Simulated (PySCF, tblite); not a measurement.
**C3H7AlBrN: geometry, infrared bands and NMR shifts**

Wanted: the infrared bands and NMR shifts of C3H7AlBrN (`C=[CH][Al]([Br])[NH]C`), by calculation.

Programs: tblite 0.8.0 and PySCF 2.14.0, with density-fitted response routines of our own. Each step states its level of theory. These are calculated values for one molecule in the gas phase, unless marked as measured. Atoms count from 0, in the outputs and in this text.

**1. The molecule as given**

13 atoms, charge 0, multiplicity 1; geometry from: force field or distance geometry start.

Bonds of the start (Å): C0–C1 1.33, C1–Al2 1.97, Al2–Br3 2.40, Al2–N4 1.94, N4–C5 1.46, C0–H6 1.07, C0–H7 1.08, C1–H8 1.10, N4–H9 1.04, C5–H10 1.11, C5–H11 1.11, C5–H12 1.11.

**2. Geometry optimisation with GFN2-xTB**

Job settings and geometry (Å):

```
{"job": {"kind": "relax", "xc": "GFN2-xTB", "basis": "xTB"}, "charge": 0, "multiplicity": 1}
C      2.657000    -0.559900    -0.004700
C      1.558100    -0.537300    -0.754200
Al     0.156600     0.814700    -0.472300
Br     0.606300     3.132100    -0.907500
N     -1.626500     0.193500    -0.903400
C     -2.162600    -0.290800     0.367400
H      2.861400     0.142900     0.782100
H      3.396600    -1.328000    -0.198200
H      1.471500    -1.316600    -1.521100
H     -2.181100     0.988900    -1.283800
H     -2.785600    -1.185500     0.180200
H     -1.277500    -0.599300     0.963100
H     -2.678600     0.545800     0.873400
```

Launch:

```
> OMP_NUM_THREADS=1 python probes_run.py task.json out
```

One launch serves the whole session: the jobs run in the order shown.

What it wrote:

```text
step      E/eV     max force
  0    -491.31570    2.724
  1    -491.54231    1.973
  2    -491.83851    2.652
  3    -491.94313    1.234
  4    -492.02357    0.761
  5    -492.09321    0.739
  6    -492.13080    0.684
  7    -492.16543    0.457
  8    -492.18249    0.415
  9    -492.19862    0.470
 10    -492.21204    0.417
 11    -492.22345    0.286
 12    -492.23240    0.291
 13    -492.23975    0.247
 14    -492.24513    0.176
 15    -492.24857    0.188
 16    -492.25179    0.174
 17    -492.25519    0.199
 18    -492.25809    0.167
 19    -492.26028    0.105
 20    -492.26241    0.141
 21    -492.26518    0.173
 22    -492.26881    0.180
 23    -492.27235    0.146
 24    -492.27521    0.165
 25    -492.27816    0.179
 26    -492.28227    0.244
 27    -492.28665    0.240
 28    -492.29015    0.135
 29    -492.29272    0.129
 30    -492.29528    0.155
 31    -492.29811    0.226
 32    -492.30103    0.210
 33    -492.30372    0.140
 34    -492.30626    0.145
 35    -492.30905    0.171
 36    -492.31273    0.204
 37    -492.31820    0.191
 38    -492.32620    0.282
 39    -492.33103    0.314
 40    -492.33443    0.516
 41    -492.34417    0.379
 42    -492.34713    0.306
 43    -492.35378    0.154
 44    -492.35736    0.149
 45    -492.36000    0.140
 46    -492.36240    0.104
 47    -492.36396    0.098
 48    -492.36556    0.126
 49    -492.36718    0.113
 50    -492.36921    0.118
 51    -492.37208    0.157
 52    -492.37668    0.194
 53    -492.38281    0.240
 54    -492.38910    0.350
 55    -492.39544    0.256
 56    -492.40507    0.318
 57    -492.41278    0.255
 58    -492.41858    0.214
 59    -492.42383    0.209
 60    -492.42674    0.131
 61    -492.42828    0.159
 62    -492.42988    0.133
 63    -492.43155    0.112
 64    -492.43495    0.171
 65    -492.43957    0.185
 66    -492.44349    0.215
 67    -492.44796    0.200
 68    -492.45257    0.185
 69    -492.45727    0.304
 70    -492.46102    0.158
 71    -492.45052    0.516
 72    -492.46396    0.358
 73    -492.46503    0.204
 74    -492.46680    0.095
 75    -492.46765    0.100
 76    -492.46849    0.111
 77    -492.46968    0.090
 78    -492.47054    0.083
 79    -492.47114    0.083
 80    -492.47174    0.067
 81    -492.47226    0.066
 82    -492.47280    0.069
 83    -492.47333    0.070
 84    -492.47384    0.074
 85    -492.47423    0.068
 86    -492.47447    0.063
 87    -492.47467    0.030
 88    -492.47478    0.022
 89    -492.47490    0.030
 90    -492.47503    0.037
 91    -492.47514    0.028
 92    -492.47519    0.013
 93    -492.47521    0.015
 94    -492.47525    0.015
 95    -492.47530    0.020
 96    -492.47537    0.023
 97    -492.47543    0.025
 98    -492.47550    0.027
 99    -492.47560    0.029
100    -492.47574    0.038
101    -492.47591    0.045
102    -492.47606    0.037
103    -492.47617    0.024
104    -492.47626    0.022
105    -492.47634    0.019
106    -492.47641    0.020
107    -492.47644    0.017
108    -492.47647    0.015
109    -492.47649    0.014
110    -492.47653    0.017
111    -492.47657    0.017
112    -492.47662    0.023
113    -492.47664    0.023
114    -492.47667    0.018
115    -492.47669    0.012
116    -492.47672    0.013
117    -492.47675    0.013
118    -492.47678    0.015
119    -492.47683    0.019
120    -492.47689    0.020
121    -492.47697    0.023
122    -492.47704    0.021
123    -492.47709    0.015
124    -492.47712    0.009
```

Along the way: (not every step is listed)

```
step  energy from step 0 (eV)  largest force (eV/Å)
   0                   0.0000                2.7245
   1                  -0.2266                1.9725
   2                  -0.5228                2.6523
   3                  -0.6274                1.2339
   4                  -0.7079                0.7611
   5                  -0.7775                0.7394
   6                  -0.8151                0.6840
   7                  -0.8497                0.4567
   8                  -0.8668                0.4147
  19                  -0.9446                0.1055
  30                  -0.9796                0.1554
  41                  -1.0285                0.3789
  52                  -1.0610                0.1937
  63                  -1.1159                0.1124
  74                  -1.1511                0.0953
  85                  -1.1585                0.0680
  96                  -1.1597                0.0230
 107                  -1.1607                0.0170
 118                  -1.1611                0.0149
 119                  -1.1611                0.0186
 120                  -1.1612                0.0203
 121                  -1.1613                0.0226
 122                  -1.1613                0.0207
 123                  -1.1614                0.0150
 124                  -1.1614                0.0093
```

Distances of close pairs at the start and the end, largest changes first:

```
   bond  before (Å)  after (Å)  change (Å)
 Al2–N4       1.937      1.782      -0.155
Al2–Br3       2.400      2.259      -0.141
  N4–H9       1.042      1.018      -0.023
 C5–H11       1.111      1.089      -0.022
 C5–H10       1.106      1.094      -0.012
 C5–H12       1.106      1.094      -0.011
  C0–H6       1.075      1.083      +0.009
  C1–H8       1.097      1.090      -0.007
```

The final coordinates are the input of the step that follows.

**3. Vibrational analysis with GFN2-xTB**

Job settings and geometry (Å):

```
{"job": {"kind": "ir", "xc": "GFN2-xTB", "basis": "xTB"}, "charge": 0, "multiplicity": 1}
C      2.852640    -0.376948    -0.286219
C      1.548313    -0.604874    -0.132819
Al     0.233936     0.823222    -0.491680
Br     0.994308     2.840925    -1.166982
N     -1.535980     0.687394    -0.335855
C     -2.355131    -0.450811     0.067829
H      3.226744     0.587099    -0.609015
H      3.610533    -1.127553    -0.101320
H      1.240827    -1.597915     0.194939
H     -2.133641     1.485462    -0.542824
H     -3.048611    -0.743889    -0.725819
H     -1.703237    -1.296144     0.282910
H     -2.935089    -0.225483     0.967880
```

What it wrote:

```text
mode    cm-1     km/mol
  1      68.1      1.22
  2      70.3      0.74
  3      83.8      6.04
  4      97.8      0.66
  5     153.5      0.32
  6     189.5     10.30
  7     212.6      9.69
  8     264.3     25.30
  9     395.4     17.22
 10     413.2     38.37
 11     507.6     70.09
 12     621.3     96.91
 13     735.2    130.76
 14     926.4      9.53
 15     966.8      9.15
 16    1017.6     48.57
 17    1032.8     11.65
 18    1107.0      0.86
 19    1117.5     83.94
 20    1234.6     16.47
 21    1315.9     56.43
 22    1403.7      8.13
 23    1417.8      2.98
 24    1488.1      2.91
 25    1498.7      2.68
 26    1613.7      5.70
 27    2927.3     48.40
 28    2947.7     62.17
 29    2949.0     63.33
 30    3010.6     27.02
 31    3030.2     26.39
 32    3046.1     70.68
 33    3312.6      6.83
```

The strongest bands and the atoms that carry them (share of the mass-weighted mode):

```
cm⁻¹  km/mol                                atoms
 508    70.1                     H9 78 %, N4 15 %
 621    96.9                    Al2 51 %, C1 26 %
 735   130.8           Al2 49 %, N4 23 %, C5 10 %
1118    83.9            N4 46 %, C5 38 %, H9 11 %
1316    56.4  H9 48 %, N4 21 %, C5 12 %, H11 10 %
2948    62.2                              H8 89 %
2949    63.3                   H10 51 %, H12 41 %
3046    70.7                     H7 65 %, H6 25 %
```

**4. Nuclear shieldings: PBE0/pcSseg-1**

Same as in step 3 but for these lines:

```diff
@@ -1,2 +1,2 @@
-{"job": {"kind": "ir", "xc": "GFN2-xTB", "basis": "xTB"}, "charge": 0, "multiplicity": 1}
+{"job": {"kind": "nmr", "xc": "PBE0", "basis": "pcSseg-1"}, "charge": 0, "multiplicity": 1}
 C      2.852640    -0.376948    -0.286219
```

Level: GIAO PBE0/pcSseg-1 NMR shielding, non-relativistic, gas phase.

What it wrote:

```text
coarse grid: 51648 points
cycle   1  E = -2988.9540670097  dE = -8.328e-01  |g| = 8.216e-01  |ddm| = 3.289e+00
cycle   2  E = -2988.9081174280  dE =  4.595e-02  |g| = 7.388e-01  |ddm| = 8.632e-01
cycle   3  E = -2989.0065231531  dE = -9.841e-02  |g| = 2.689e-01  |ddm| = 6.611e-01
cycle   4  E = -2989.0216095873  dE = -1.509e-02  |g| = 5.116e-02  |ddm| = 1.931e-01
cycle   5  E = -2989.0221857351  dE = -5.761e-04  |g| = 1.432e-02  |ddm| = 5.035e-02
cycle   6  E = -2989.0222354922  dE = -4.976e-05  |g| = 2.312e-03  |ddm| = 1.265e-02
cycle   7  E = -2989.0222360967  dE = -6.046e-07  |g| = 1.616e-03  |ddm| = 2.689e-03
final grid: 107184 points
cycle   8  E = -2989.0222191103  dE =  1.420e-06  |g| = 2.837e-03  |ddm| = 3.340e-03
cycle   9  E = -2989.0222143945  dE =  4.716e-06  |g| = 5.090e-03  |ddm| = 5.684e-03
cycle  10  E = -2989.0222212293  dE = -6.835e-06  |g| = 9.594e-05  |ddm| = 3.672e-03
cycle  11  E = -2989.0222212317  dE = -2.476e-09  |g| = 1.550e-05  |ddm| = 1.008e-04
cycle  12  E = -2989.0222212318  dE = -4.320e-11  |g| = 5.529e-06  |ddm| = 1.521e-05
converged SCF energy = -2989.0222212318

GIAO shielding tensors (ppm)
atom      isotropic    diamagn.    paramagn.     s11        s22        s33       span
  0 C       31.227     252.163    -220.936   -102.215     29.463    166.432    268.647
  1 C       46.653     258.253    -211.599    -67.278     25.420    181.817    249.095
  2 Al     388.389     798.408    -410.019    350.522    383.414    431.231     80.709
  3 Br    2808.409    3126.413    -318.004   2579.048   2844.098   3002.082    423.034
  4 N      207.656     321.405    -113.749    170.082    213.558    239.328     69.245
  5 C      152.133     242.659     -90.526    125.732    146.343    184.326     58.594
  6 H       24.898      30.384      -5.486     21.674     22.861     30.160      8.485
  7 H       24.643      28.268      -3.625     21.791     24.147     27.992      6.201
  8 H       25.026      32.005      -6.978     23.039     24.454     27.586      4.547
  9 H       29.862      31.318      -1.455     21.009     31.273     37.305     16.296
 10 H       28.589      27.552       1.037     23.290     26.478     35.999     12.709
 11 H       28.654      30.398      -1.744     23.917     27.986     34.060     10.143
 12 H       28.584      27.967       0.616     23.283     26.470     35.998     12.715
```

It took 40 s on 1 thread of Arm Neoverse N1, shared host; peak memory 0.72 GiB.

Shifts follow as δ = σ(reference) − σ, with reference shieldings (ppm) from runs at the same level and on the same kind of geometry: ¹H TMS 31.72, ¹³C TMS 186.9, ¹⁵N NH3 267.7, ²⁷Al AlH4- 490.0, ⁷⁹Br HBr 2622. The references are single molecules in the gas phase, so shifts against H2O, NH3, PH3, H3PO4 or CFCl3 are not on the usual liquid scales and can be off by tens of ppm. Shifts against hydride references such as AlH4− lie on their own scale. Atoms listed in one row are averaged.

```
        atoms                              environment  σ (ppm)  δ (ppm)
           C0                     terminal =CH2 carbon     31.2    155.7
           C1                                alkene CH     46.7    140.3
           C5                methyl carbon bonded to N    152.1     34.8
           H7       hydrogen on a terminal =CH2 carbon    24.64     7.07
           H6       hydrogen on a terminal =CH2 carbon    24.90     6.82
           H8                 hydrogen on an alkene CH    25.03     6.69
H10, H11, H12  hydrogen on a methyl carbon bonded to N    28.61     3.11
           H9   hydrogen on a nitrogen bonded to C, Al    29.86     1.85
          Al2             aluminium bonded to C, Br, N    388.4    101.6
          Br3                     bromine bonded to Al     2808     -186
           N4              nitrogen bonded to C, Al, H    207.7     60.1
```

The run also stored atomic charges by several schemes (e):

```
atoms  Mulliken    IAO  Hirshfeld  ESP fit
   C0     -0.15  -0.25      -0.08    -0.44
   C1     -0.53  -0.49      -0.20    -0.19
  Al2      1.05   0.91       0.50     0.61
  Br3     -0.43  -0.31      -0.19    -0.27
   N4     -0.76  -0.68      -0.30    -0.67
   C5     -0.08  -0.29      -0.07     0.18
```

Mayer bond orders: C0–C1 1.96, C1–Al2 0.87, Al2–Br3 0.90, Al2–N4 1.04, N4–C5 0.96.

**5. Summary of results**

```
                                                              quantity                             value
                             strongest single infrared mode (GFN2-xTB)              735 cm⁻¹, 131 km/mol
                                          zero-point energy (GFN2-xTB)                     58.9 kcal/mol
                                ¹³C shifts against TMS (PBE0/pcSseg-1)            155.7, 140.3, 34.8 ppm
¹H shifts against TMS (PBE0/pcSseg-1, means over atoms taken as alike)  7.07, 6.82, 6.69, 3.11, 1.85 ppm
                             ²⁷Al shifts against AlH4- (PBE0/pcSseg-1)                         101.6 ppm
                               ⁷⁹Br shifts against HBr (PBE0/pcSseg-1)                          -186 ppm
                                ¹⁵N shifts against NH3 (PBE0/pcSseg-1)                          60.1 ppm
```

**Reading.** The optimisation took 124 steps and gained 1.161 eV; among the close pairs (by a distance rule), Al2–N4 changed most, from 1.937 to 1.782 Å. All 33 modes are real, so the xTB geometry is a minimum. The strongest single mode, at 735 cm⁻¹, moves mainly Al2 and N4. Unscaled tight-binding wavenumbers are off by several per cent, some by more. Its intensities can rank the bands wrongly. The most deshielded carbon is C0 (terminal =CH2 carbon), at 155.7 ppm: as expected for a trigonal carbon in a double bond. At PBE0/pcSseg-1: The widest tensor belongs to Br3: span 423 ppm, with a paramagnetic part of -318 ppm. Spin-orbit coupling is left out, which matters for shieldings and couplings at and beside the heavy atoms.
